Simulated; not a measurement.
**GaH2Cl (SMILES [H][Ga]([H])[Cl]) at revPBE/STO-3G**

What is the energy change on altering one bond length of GaH2Cl at revPBE/STO-3G? 

The results are computed with an electronic-structure code.

77 further runs of the same task are left out: 31 that didn't finish, 46 set aside as unsound or not needed.

## (1) The system as given

GaH2Cl: 4 atoms, total charge 0, spin state singlet. SMILES: `[H][Ga]([H])[Cl]`. The shape comes from GFN2-xTB, which is rough for such elements, and wasn't checked as a minimum.

Bond lengths: Ga1–Cl4 2.069 Å, Ga1–H2 1.564 Å, Ga1–H3 1.564 Å. Angles: H2–Ga1–Cl4 121.1°, H3–Ga1–Cl4 121.1°, H2–Ga1–H3 117.7°.

## (2) The energy at revPBE/STO-3G

The input, job.yaml:

```yaml
crystal:
  periodic: [false, false, false]
  atoms:
    - {symbol: Ga, position_ang: [0.057870, 0.096670, -0.000620]}
    - {symbol: H, position_ang: [1.622030, 0.103190, 0.012100]}
    - {symbol: H, position_ang: [-0.675260, 1.478330, -0.019590]}
    - {symbol: Cl, position_ang: [-1.004640, -1.678190, 0.008110]}
basis:
  gaussian: {orbitals: STO-3G}
magnetization: {spin_polarized: false, initial_magnetization: 0}
hamiltonian: {xc: {name: revPBE}}
accuracy: high
```

The run is started by

```
dft run job.yaml --threads 1 --pin off --max-ram 2610MiB --events-out events.jsonl --progress --plain --runs-dir runs
```

Standard output:

```text
Warning: RAYON_NUM_THREADS=1 ignored (pool sized by the plan → 1); use --threads N
Functional definition: revPBE
  name "revPBE"
  parameter kappa = 1.245
  parameter beta = 0.06672455060314922
  exchange = pbe_x(kappa = kappa, mu = beta*pi^2/3)
  correlation = pbe_c(beta = beta)
433 factors; integrals over basis functions are off by at most 4.9e-8 eV
mean field evaluation 1: about -63572.2052 eV, gradient 2.5e2 eV
mean field evaluation 2: about -64052.6472 eV, gradient 8.7e1 eV
mean field evaluation 4: about -63951.6971 eV, gradient 2.4e2 eV
mean field evaluation 8: about -64097.9194 eV, gradient 1.2e2 eV
mean field evaluation 16: about -64175.6060 eV, gradient 1.9e-3 eV
mean field evaluation 32: about -64175.6061 eV, gradient 1.9e-7 eV
mean field evaluation 64: about -64174.8588 eV, gradient 1.3e1 eV
mean field evaluation 96: about -64175.4183 eV, gradient 6.3e0 eV
mean field -64175.60608231 eV, -2358.4100237367 hartree, gradient 1.4e-8 eV, S^2 0.000000; 9 other end points of the search recorded, 0 dependent functions left out
reference -64175.60608455 eV, -2358.4100238191 hartree; 25, 25 occupied and 4, 4 virtual orbitals, 433 factors
Total energy: -64175.60608455 eV, -2358.4100238191 hartree
```

Run time: 1.5 s. Hardware: 1 thread of AMD EPYC 9R45 (Zen 5), shared host; peak memory 0.12 GiB.

## (3) The distorted shape

The input, run.yaml:

```yaml
crystal:
  periodic: [false, false, false]
  atoms:
    - {symbol: Ga, position_ang: [-0.333188, 0.095040, -0.003800]}
    - {symbol: H, position_ang: [1.622030, 0.103190, 0.012100]}
    - {symbol: H, position_ang: [-1.066318, 1.476700, -0.022770]}
    - {symbol: Cl, position_ang: [-1.395698, -1.679820, 0.004930]}
basis:
  gaussian:
    orbitals: STO-3G
hamiltonian:
  xc: {name: revPBE}
accuracy: high
```

The run is started by

```
dft run run.yaml --threads 1 --pin off --max-ram 2610MiB --events-out events.jsonl --progress --plain --runs-dir runs
```

Standard output:

```text
Warning: RAYON_NUM_THREADS=1 ignored (pool sized by the plan → 1); use --threads N
Functional definition: revPBE
  name "revPBE"
  parameter kappa = 1.245
  parameter beta = 0.06672455060314922
  exchange = pbe_x(kappa = kappa, mu = beta*pi^2/3)
  correlation = pbe_c(beta = beta)
430 factors; integrals over basis functions are off by at most 3.5e-8 eV
mean field evaluation 1: about -63556.0065 eV, gradient 2.0e2 eV
mean field evaluation 2: about -64048.1604 eV, gradient 8.1e1 eV
mean field evaluation 4: about -63899.8671 eV, gradient 2.9e2 eV
mean field evaluation 8: about -64161.9504 eV, gradient 4.0e1 eV
mean field evaluation 16: about -64174.3479 eV, gradient 5.7e-1 eV
mean field evaluation 32: about -64148.6193 eV, gradient 4.3e1 eV
mean field evaluation 64: about -64174.3667 eV, gradient 1.4e-8 eV
mean field -64174.36674841 eV, -2358.3644790558 hartree, gradient 7.4e-8 eV, S^2 0.000000; 7 other end points of the search recorded, 0 dependent functions left out
reference -64174.36675067 eV, -2358.3644791392 hartree; 25, 25 occupied and 4, 4 virtual orbitals, 430 factors
Total energy: -64174.36675067 eV, -2358.3644791392 hartree
```

Run time: 1.4 s. Hardware: 1 thread of AMD EPYC 9R45 (Zen 5), shared host; peak memory 0.12 GiB.

## (4) Outcome

Level: revPBE/STO-3G.

| quantity | value |
| --- | --- |
| first shape: total energy | -2358.41002 Eh |
| distorted shape: total energy | -2358.36448 Eh |
| energy change with the Ga1–H2 bond stretched from 1.564 to 1.955 Å | 1.239 eV |

What this shows: With the Ga1–H2 bond stretched from 1.564 to 1.955 Å the energy rises by 1.24 eV (120 kJ/mol). The first shape isn't relaxed at this level, so the change isn't measured from a minimum. The minimal basis adds a large error of its own.
